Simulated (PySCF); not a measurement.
# C7H5N: first hyperpolarisability, part 2 of 2

PySCF 2.14.0. Atoms count from 0.

### Step 7. First hyperpolarisability: quadratic response BHandHLYP/6-31G

The job: settings as JSON, then the geometry in Å.

```
{"job": {"kind": "beta", "xc": "BHandHLYP", "basis": "6-31G", "wavelengths": [1550, 1064, 694.3], "scf": {"conv": 1e-15, "max_cycle": 52}}, "charge": 0, "multiplicity": 1}
C      4.205397    -0.972085    -0.666279
C      2.657824    -0.736672    -0.484258
C      0.831674    -0.415509    -0.262509
C      0.245201     1.285926     0.047041
C     -1.527969     1.561097     0.257799
C     -2.649100     0.143751     0.154328
C     -1.933469    -1.494865    -0.158241
N     -0.245344    -1.779680    -0.362744
H      5.573638    -1.198786    -0.831156
H      1.177254     2.352919     0.116945
H     -2.027852     2.868389     0.500309
H     -4.051352     0.297085     0.311840
H     -2.779421    -2.638441    -0.246800
```

Level: quadratic response BHandHLYP/6-31G first hyperpolarisability, Taylor convention, gas phase.

What it wrote:

```text
final grid: 116312 points
cycle   1  E = -323.0457055333  dE = -1.225e+00  |g| = 4.632e-01  |ddm| = 3.218e+00
cycle   2  E = -322.9079895120  dE =  1.377e-01  |g| = 9.008e-01  |ddm| = 1.240e+00
cycle   3  E = -323.1311569101  dE = -2.232e-01  |g| = 1.518e-01  |ddm| = 8.006e-01
cycle   4  E = -323.1359562370  dE = -4.799e-03  |g| = 8.557e-02  |ddm| = 1.850e-01
cycle   5  E = -323.1374829964  dE = -1.527e-03  |g| = 5.394e-02  |ddm| = 9.501e-02
cycle   6  E = -323.1381816249  dE = -6.986e-04  |g| = 2.166e-02  |ddm| = 5.094e-02
cycle   7  E = -323.1382996043  dE = -1.180e-04  |g| = 1.053e-02  |ddm| = 2.365e-02
cycle   8  E = -323.1383372926  dE = -3.769e-05  |g| = 1.794e-03  |ddm| = 1.099e-02
cycle   9  E = -323.1383388829  dE = -1.590e-06  |g| = 8.198e-04  |ddm| = 2.833e-03
cycle  10  E = -323.1383393284  dE = -4.454e-07  |g| = 5.119e-04  |ddm| = 1.693e-03
cycle  11  E = -323.1383394995  dE = -1.711e-07  |g| = 3.345e-04  |ddm| = 9.551e-04
cycle  12  E = -323.1383396077  dE = -1.083e-07  |g| = 1.015e-04  |ddm| = 1.096e-03
cycle  13  E = -323.1383396169  dE = -9.173e-09  |g| = 8.456e-05  |ddm| = 3.957e-04
cycle  14  E = -323.1383396196  dE = -2.691e-09  |g| = 3.923e-05  |ddm| = 9.679e-05
cycle  15  E = -323.1383396200  dE = -3.520e-10  |g| = 4.712e-05  |ddm| = 6.353e-05
cycle  16  E = -323.1383396211  dE = -1.142e-09  |g| = 1.347e-05  |ddm| = 8.393e-05
cycle  17  E = -323.1383396212  dE = -1.122e-10  |g| = 8.039e-06  |ddm| = 2.180e-05
cycle  18  E = -323.1383396213  dE = -8.220e-11  |g| = 3.938e-06  |ddm| = 2.539e-05
cycle  19  E = -323.1383396213  dE = -3.024e-11  |g| = 2.315e-06  |ddm| = 1.359e-05
cycle  20  E = -323.1383396213  dE = -4.320e-12  |g| = 1.655e-06  |ddm| = 8.823e-06
cycle  21  E = -323.1383396213  dE = -1.592e-12  |g| = 1.193e-06  |ddm| = 3.497e-06
cycle  22  E = -323.1383396213  dE =  1.137e-12  |g| = 5.883e-07  |ddm| = 1.795e-06
cycle  23  E = -323.1383396213  dE = -3.638e-12  |g| = 3.087e-07  |ddm| = 8.867e-07
cycle  24  E = -323.1383396213  dE =  2.728e-12  |g| = 4.260e-07  |ddm| = 7.724e-07
cycle  25  E = -323.1383396213  dE = -2.160e-12  |g| = 1.478e-07  |ddm| = 3.534e-07
cycle  26  E = -323.1383396213  dE =  1.478e-12  |g| = 8.788e-08  |ddm| = 3.894e-07
cycle  27  E = -323.1383396213  dE =  1.023e-12  |g| = 3.988e-08  |ddm| = 1.133e-07
cycle  28  E = -323.1383396213  dE = -1.478e-12  |g| = 2.179e-08  |ddm| = 3.092e-08
cycle  29  E = -323.1383396213  dE =  3.411e-13  |g| = 2.578e-08  |ddm| = 3.295e-08
cycle  30  E = -323.1383396213  dE = -9.095e-13  |g| = 1.526e-08  |ddm| = 1.830e-08
cycle  31  E = -323.1383396213  dE =  1.592e-12  |g| = 2.419e-08  |ddm| = 2.837e-08
cycle  32  E = -323.1383396213  dE = -5.684e-13  |g| = 2.147e-08  |ddm| = 2.532e-08
cycle  33  E = -323.1383396213  dE = -4.547e-13  |g| = 1.665e-08  |ddm| = 2.809e-08
cycle  34  E = -323.1383396213  dE =  1.023e-12  |g| = 9.887e-09  |ddm| = 7.407e-09
cycle  35  E = -323.1383396213  dE = -2.501e-12  |g| = 1.685e-08  |ddm| = 1.683e-08
cycle  36  E = -323.1383396213  dE =  1.023e-12  |g| = 1.069e-08  |ddm| = 1.111e-08
cycle  37  E = -323.1383396213  dE =  1.023e-12  |g| = 9.106e-09  |ddm| = 6.858e-09
cycle  38  E = -323.1383396213  dE = -9.095e-13  |g| = 1.050e-08  |ddm| = 5.888e-09
cycle  39  E = -323.1383396213  dE =  2.046e-12  |g| = 1.022e-08  |ddm| = 3.838e-09
cycle  40  E = -323.1383396213  dE = -1.478e-12  |g| = 7.825e-09  |ddm| = 6.590e-09
cycle  41  E = -323.1383396213  dE =  0.000e+00  |g| = 8.375e-09  |ddm| = 6.260e-09
converged SCF energy = -323.1383396213

Lowest singlets (eV, f): 2.4649 0.0000  2.5428 0.0001  2.7458 0.0762

First hyperpolarisability (au)
process     nm      |vector|   parallel      HRS      DR
static         -      832.53     -381.1     331.52   5.769
shg       1550.0     1250.45    -552.13     501.85   5.703
eope      1550.0      938.70    -424.85          -       -
eope      1064.0     1091.44    -487.42          -       -
eope       694.3     1798.20    -772.88          -       -
```

Wall time 11 s (1 thread of Intel Xeon 6975P-C, shared host); peak memory 0.55 GiB.

A normal end doesn't make this result sound: all coordinates were scaled by 1.3.

### Step 8. First hyperpolarisability (C₇H₅N (+2)): quadratic response HCTH407/aug-cc-pVDZ

The job: settings as JSON, then the geometry in Å.

```
{"job": {"kind": "beta", "xc": "HCTH407", "basis": "aug-cc-pVDZ", "wavelengths": [1550, 1064, 694.3], "scf": {"max_cycle": 53}}, "charge": 2, "multiplicity": 1}
C      3.234921    -0.747758    -0.512522
C      2.044480    -0.566671    -0.372506
C      0.639749    -0.319622    -0.201930
C      0.188616     0.989174     0.036185
C     -1.175361     1.200844     0.198307
C     -2.037769     0.110578     0.118714
C     -1.487284    -1.149896    -0.121724
N     -0.188726    -1.368985    -0.279034
H      4.287414    -0.922143    -0.639351
H      0.905580     1.809938     0.089958
H     -1.559886     2.206453     0.384853
H     -3.116425     0.228527     0.239877
H     -2.138016    -2.029570    -0.189846
```

With the program's defaults for keys left out, this is: quadratic response HCTH407/aug-cc-pVDZ first hyperpolarisability, Taylor convention, gas phase.

What it wrote:

```text
final grid: 116312 points
cycle   1  E = -323.4687006349  dE =  2.011e+00  |g| = 4.752e-01  |ddm| = 3.071e+01
cycle   2  E = -322.5438097019  dE =  9.249e-01  |g| = 1.764e+00  |ddm| = 6.819e+00
cycle   3  E = -323.1212498090  dE = -5.774e-01  |g| = 1.004e+00  |ddm| = 4.490e+00
cycle   4  E = -323.1183359475  dE =  2.914e-03  |g| = 9.993e-01  |ddm| = 4.925e+00
cycle   5  E = -323.2094810257  dE = -9.115e-02  |g| = 8.619e-01  |ddm| = 7.289e-01
cycle   6  E = -323.5166001540  dE = -3.071e-01  |g| = 2.491e-01  |ddm| = 4.624e+00
cycle   7  E = -323.1158127756  dE =  4.008e-01  |g| = 1.032e+00  |ddm| = 4.433e+00
cycle   8  E = -323.1297240379  dE = -1.391e-02  |g| = 1.005e+00  |ddm| = 2.273e-01
cycle   9  E = -323.1256044634  dE =  4.120e-03  |g| = 1.007e+00  |ddm| = 1.236e-01
cycle  10  E = -323.1273275385  dE = -1.723e-03  |g| = 1.008e+00  |ddm| = 1.758e-01
[... 33 cycles left out ...]
cycle  44  E = -323.1112346190  dE =  1.379e-03  |g| = 1.022e+00  |ddm| = 1.012e-01
cycle  45  E = -323.1181131359  dE = -6.879e-03  |g| = 1.011e+00  |ddm| = 1.926e-01
cycle  46  E = -323.1106104183  dE =  7.503e-03  |g| = 1.024e+00  |ddm| = 2.016e-01
cycle  47  E = -323.0230603772  dE =  8.755e-02  |g| = 1.169e+00  |ddm| = 4.868e+00
cycle  48  E = -323.1775911809  dE = -1.545e-01  |g| = 9.188e-01  |ddm| = 4.960e+00
cycle  49  E = -320.2317344454  dE =  2.946e+00  |g| = 2.659e+00  |ddm| = 7.167e+00
cycle  50  E = -323.2366083467  dE = -3.005e+00  |g| = 8.262e-01  |ddm| = 4.825e+00
cycle  51  E = -323.5016027069  dE = -2.650e-01  |g| = 3.438e-01  |ddm| = 1.914e+00
cycle  52  E = -323.4666430658  dE =  3.496e-02  |g| = 4.126e-01  |ddm| = 1.530e+00
cycle  53  E = -323.1276817438  dE =  3.390e-01  |g| = 9.987e-01  |ddm| = 4.617e+00
SCF not converged, last energy = -323.1276817438
```

It took 89 s on 1 thread of Intel Xeon 6975P-C, shared host; peak memory 0.6 GiB.

**What went wrong.** After 53 cycles the gradient is still 1.0e+00. Besides, the charge was set to +2 in this input. The remedy is to restore the charge. Numbers printed on the way are no properties of the molecule.

### Step 9. Outcome

This closing draws on all 2 parts.

```
                                                   quantity                                                                 value
                                                point group                                                                    Cs
                       rotational constants (main isotopes)                                                  5.88, 1.58, 1.24 GHz
β vector (step 3, quadratic response BHandHLYP/aug-cc-pVDZ)    static 58, SHG 1550.0 nm 70, SHG 1064.0 nm 88, SHG 694.3 nm 178 au
β vector (step 4, quadratic response BHandHLYP/aug-pcseg-0)  static 99, SHG 1550.0 nm 113, SHG 1064.0 nm 135, SHG 694.3 nm 235 au
β vector (step 6, quadratic response BHandHLYP/Sadlej pVTZ)    static 51, SHG 1550.0 nm 64, SHG 1064.0 nm 83, SHG 694.3 nm 178 au
                                                       runs                                    2 failed, 1 ended on unsound input
```

The optimisation took 2 steps and gained 0.049 eV; among the close pairs (by a distance rule), C0–H8 changed most, from 1.049 to 1.074 Å. No frequency check was run at this level, so the end point may be a saddle. β grows from 58 au (static) to 178 au for doubling at 694.3 nm: normal dispersion, which grows as twice the photon energy moves toward the bright states. β grows from 99 au (static) to 235 au for doubling at 694.3 nm: normal dispersion, which grows as twice the photon energy moves toward the bright states. β grows from 51 au (static) to 178 au for doubling at 694.3 nm: normal dispersion, which grows as twice the photon energy moves toward the bright states.
